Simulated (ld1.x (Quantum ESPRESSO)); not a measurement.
**Pseudopotential generation for Te: PAW, LDA (PW92)**

Task: generate the file, and judge it by its errors in other configurations, its logarithmic derivatives, its ghosts and its cutoff.

The numbers are computed with ld1.x (Quantum ESPRESSO) 7.5 (LDA (PW92), scalar-relativistic, spin-unpolarised reference atom).

## (1) Settings

The settings as typed:

```json
{"element": "tellurium (Te, Z = 52)", "type": "PAW", "frozen core": "[Ar] 3d10", "valence charge": "24", "reference configuration": "4s2 4p6 4d10 5s1.75 5p4.25", "partial waves": "4s (bound): rcut 1.05, rcutus 1.25 bohr; 5s (bound): rcut 1.05, rcutus 1.25 bohr; 4p (bound): rcut 1.30, rcutus 1.65 bohr; 5p (bound): rcut 1.30, rcutus 1.65 bohr; 4d (bound): rcut 1.50, rcutus 1.60 bohr; 4d channel at 0.5 Ry: rcut 1.50, rcutus 1.60 bohr", "local potential": "all-electron potential smoothed inside 1.25 bohr (lloc = -1)", "core correction": "a·sin(br)/r model core inside 1.00 bohr", "augmentation charge": "PSQ, inside the norm-conserving radii"}
```

An earlier all-electron run gives the scale for the radii.

All-electron outer shells of the reference configuration (LDA (PW92), scalar-relativistic, ld1.x):

```
shell  level (eV)  outermost node (bohr)  outermost maximum (bohr)
   3p     -803.82                   0.13                      0.29
   3d     -560.66                      –                      0.24
   4s     -164.35                   0.38                      0.70
   4p     -114.55                   0.38                      0.74
   4d      -42.04                   0.36                      0.81
   5s      -15.55                   0.91                      1.77
   5p       -6.25                   1.00                      2.14
```

## (2) The generation run

File Te.in:

```
 &input
   title='Te', zed=52., rel=1, dft='PW', iswitch=3,
   config='[Kr] 4d10 5s1.75 5p4.25',
   nld=3, rlderiv=1.80, eminld=-14.0, emaxld=5.0, deld=0.04
 /
 &inputp
   pseudotype=3, lpaw=.true., tm=.true., lloc=-1, rcloc=1.25,
   nlcc=.true., rcore=1.00,
   which_augfun='PSQ', rmatch_augfun_nc=.true.,
   file_pseudopw='Te.UPF', file_wfcaegen='ae.wfc', file_wfcncgen='nc.wfc', file_beta='beta', file_chi='chi', file_wfcusgen='us.wfc'
 /
6
4S  1  0   2.00   0.00  1.05  1.25  0.0
5S  2  0   1.75   0.00  1.05  1.25  0.0
4P  2  1   6.00   0.00  1.30  1.65  0.0
5P  3  1   4.25   0.00  1.30  1.65  0.0
4D  3  2  10.00   0.00  1.50  1.60  0.0
4D  3  2   0.00   0.50  1.50  1.60  0.0
 &test
   configts(1)='4s2 4p6 4d10 5s1.75 5p4.25'
 /
```

Started as:

```bash
ld1.x < Te.in > Te.out
```

The output, Te.out (without the banner and most projector matrices):

```text
     Program LD1 v.7.5
     --------------------------- All-electron run ----------------------------

     Te
     scalar relativistic calculation

     atomic number is 52.00
     dft =PW   lsd =0 sic =0 latt =0  beta=0.20 tr2=1.0E-14
     Exchange-correlation= PW
                           (   1   4   0   0   0   0   0)
     mesh =1245 r(mesh) =  99.36066 a.u. xmin = -7.00 dx = 0.01250
     1 Ry =  13.60569312 eV, c = 137.03599908

     n l     nl                  e(Ry)          e(Ha)          e(eV)
     1 0     1S 1( 2.00)     -2322.1014     -1161.0507    -31593.7984
     2 0     2S 1( 2.00)      -356.1869      -178.0935     -4846.1697
     2 1     2P 1( 6.00)      -319.9326      -159.9663     -4352.9045
     3 0     3S 1( 2.00)       -70.8659       -35.4329      -964.1794
     3 1     3P 1( 6.00)       -59.0800       -29.5400      -803.8248
     4 0     4S 1( 2.00)       -12.0795        -6.0398      -164.3502
     4 1     4P 1( 6.00)        -8.4192        -4.2096      -114.5492
     3 2     3D 1(10.00)       -41.2075       -20.6037      -560.6564
     4 2     4D 1(10.00)        -3.0899        -1.5449       -42.0397
     5 0     5S 1( 1.75)        -1.1431        -0.5715       -15.5521
     5 1     5P 1( 4.25)        -0.4594        -0.2297        -6.2499

     final scf error:  2.9E-15 reached in  39 iterations

     Etot =  -13577.526242 Ry,   -6788.763121 Ha, -184731.655421 eV

     Ekin =   14222.446288 Ry,    7111.223144 Ha,  193506.239659 eV
     Encl =  -32854.685464 Ry,  -16427.342732 Ha, -447010.768074 eV
     Eh   =    5394.360627 Ry,    2697.180313 Ha,   73394.015283 eV
     Exc  =    -339.647694 Ry,    -169.823847 Ha,   -4621.142290 eV

     normalization and overlap integrals

     s(1S/1S) =  1.000000  <r> =   0.0278  <r2> =    0.0010  r(max) =   0.0181
     s(2S/2S) =  1.000000  <r> =   0.1200  <r2> =    0.0170  r(max) =   0.1014
     s(2P/2P) =  1.000000  <r> =   0.1048  <r2> =    0.0134  r(max) =   0.0810
     s(3S/3S) =  1.000000  <r> =   0.3226  <r2> =    0.1190  r(max) =   0.2934
     s(3P/3P) =  1.000000  <r> =   0.3206  <r2> =    0.1192  r(max) =   0.2861
     s(4S/4S) =  1.000000  <r> =   0.7646  <r2> =    0.6613  r(max) =   0.7038
     s(4P/4P) =  1.000000  <r> =   0.8213  <r2> =    0.7698  r(max) =   0.7399
     s(3D/3D) =  1.000000  <r> =   0.2970  <r2> =    0.1045  r(max) =   0.2372
     s(4D/4D) =  1.000000  <r> =   0.9727  <r2> =    1.1133  r(max) =   0.8076
     s(5S/5S) =  1.000000  <r> =   2.0707  <r2> =    4.8740  r(max) =   1.7749
     s(5P/5P) =  1.000000  <r> =   2.6486  <r2> =    8.1379  r(max) =   2.1410

     ------------------------ End of All-electron run ------------------------

     --------------------- Generating PAW atomic setup --------------------

      Generating local potential from pseudized AE potential:
      Matching radius rcloc =   1.2500

      Local pseudo, rcloc= 1.251 Estimated cut-off energy=    15.93 Ry

      Computing core charge for nlcc:

       r > 1.01 : true rho core
       r < 1.01 : rho core = a sin(br)/r    a=   0.14  b=   2.88

      Integrated core pseudo-charge :   0.06
      Wfc-us  4S rcutus= 1.251  Estimated cut-off energy=    35.58 Ry
      Wfc-us  5S rcutus= 1.251  Estimated cut-off energy=    72.08 Ry
      Wfc-us  4P rcutus= 1.647  Estimated cut-off energy=    33.09 Ry
      Wfc-us  5P rcutus= 1.647  Estimated cut-off energy=    25.59 Ry
      Wfc-us  4D rcutus= 1.606  Estimated cut-off energy=    46.96 Ry
      Wfc-us  4D rcutus= 1.606  Estimated cut-off energy=    82.73 Ry

     Required augmentation: PSQ   radius:    1.650000

     Q pseudized with Bessel functions
     Expected ecutrho=     233.0414 due to l1=  0   l2=  2

     Estimated PAW energy = -824.572963 Ryd

     The PAW screened D coefficients
    17.38295    10.14440     0.00000     0.00000     0.00000     0.00000
    10.14440     5.14959     0.00000     0.00000     0.00000     0.00000
     0.00000     0.00000    -4.73980    -1.23669     0.00000     0.00000
     0.00000     0.00000    -1.23669     0.30008     0.00000     0.00000
     0.00000     0.00000     0.00000     0.00000    -2.27103     0.18029
     0.00000     0.00000     0.00000     0.00000     0.18029    -2.80250

     The PAW descreened D coefficients (US)
     0.30550    -1.36329     0.00000     0.00000     0.00000     0.00000
    -1.36329    -1.71715     0.00000     0.00000     0.00000     0.00000
     0.00000     0.00000     8.42956     3.83892     0.00000     0.00000
     0.00000     0.00000     3.83892     1.67489     0.00000     0.00000
     0.00000     0.00000     0.00000     0.00000     9.56698    -0.25191
     0.00000     0.00000     0.00000     0.00000    -0.25191   -24.01866

     ------------------- End of pseudopotential generation -------------------

     [... the all-electron block is printed once more ...]


     Computing logarithmic derivative in   1.80855
     Computing logarithmic derivative in   1.80855
     Computing the partial wave expansion
     R is outside the sphere for l=    0 j= 0.00
     R is outside the sphere for l=    0 j= 0.00
     R is outside the sphere for l=    1 j= 0.00
     R is outside the sphere for l=    1 j= 0.00
     R is outside the sphere for l=    2 j= 0.00
     R is outside the sphere for l=    2 j= 0.00

     ---------------------- Testing the pseudopotential ----------------------

     Te
     scalar relativistic calculation

     atomic number is 52.00   valence charge is 24.00
     dft = SLA  PW   NOGX NOGC   lsd =0 sic =0 latt =0  beta=0.20 tr2=1.0E-14
     mesh =1245 r(mesh) =  99.36066 xmin = -7.00 dx = 0.01250

     n l     nl             e AE (Ry)        e PS (Ry)    De AE-PS (Ry)
     1 0     4S   1( 2.00)      -12.07952      -12.07909       -0.00043
     2 1     4P   1( 6.00)       -8.41921       -8.41882       -0.00039
     3 2     4D   1(10.00)       -3.08986       -3.08955       -0.00031
     2 0     5S   1( 1.75)       -1.14306       -1.14299       -0.00007
     3 1     5P   1( 4.25)       -0.45936       -0.45933       -0.00003

     eps = 9.1E-15  iter =  8

     Etot =  -13577.526242 Ry,   -6788.763121 Ha, -184731.655421 eV
     Etotps =  -824.572936 Ry,    -412.286468 Ha,  -11218.886331 eV

     Ekin =     694.230997 Ry,     347.115499 Ha,    9445.493907 eV
     Encl =   -1619.580074 Ry,    -809.790037 Ha,  -22035.509471 eV
     Ehrt =     440.425219 Ry,     220.212610 Ha,    5992.290375 eV
     Ecxc =    -339.649079 Ry,    -169.824540 Ha,   -4621.161141 eV
     (Ecc =      -0.024265 Ry,      -0.012132 Ha,      -0.330142 eV)

     ---------------------- End of pseudopotential test ----------------------
```

Run time: 2.9 s. Hardware: 1 thread of Neoverse-V1, shared host. (Generation and the later configuration tests together.)

All-electron and pseudo partial waves u(r) = r·R(r), from the program's wave files:

```csv
r (bohr),5s AE,5s PS,5p AE,5p PS
0.082,0.1794,0.2680,-0.1137,-0.0007
0.165,-0.1187,0.5094,0.1242,-0.0026
0.248,-0.2654,0.6951,0.1993,-0.0051
0.330,-0.1137,0.8070,0.0869,-0.0069
0.413,0.1314,0.8411,-0.0849,-0.0068
0.495,0.3185,0.8002,-0.2247,-0.0033
0.578,0.4018,0.6959,-0.3023,0.0052
0.660,0.3850,0.5484,-0.3152,0.0199
0.742,0.2964,0.3758,-0.2777,0.0418
0.825,0.1632,0.1935,-0.2048,0.0718
0.908,0.0108,0.0171,-0.1115,0.1099
0.990,-0.1412,-0.1432,-0.0106,0.1549
1.072,-0.2838,-0.2861,0.0912,0.2061
1.155,-0.4121,-0.4127,0.1898,0.2629
1.238,-0.5212,-0.5212,0.2807,0.3225
1.320,-0.6094,-0.6094,0.3612,0.3821
1.402,-0.6789,-0.6789,0.4316,0.4401
1.485,-0.7313,-0.7313,0.4926,0.4950
1.568,-0.7679,-0.7679,0.5437,0.5439
1.650,-0.7903,-0.7903,0.5849,0.5849
1.733,-0.8011,-0.8011,0.6180,0.6180
1.815,-0.8019,-0.8019,0.6431,0.6431
1.898,-0.7946,-0.7946,0.6616,0.6616
1.980,-0.7807,-0.7807,0.6738,0.6738
2.062,-0.7617,-0.7617,0.6808,0.6808
2.145,-0.7383,-0.7383,0.6832,0.6832
```

[end of part 1 of 2]
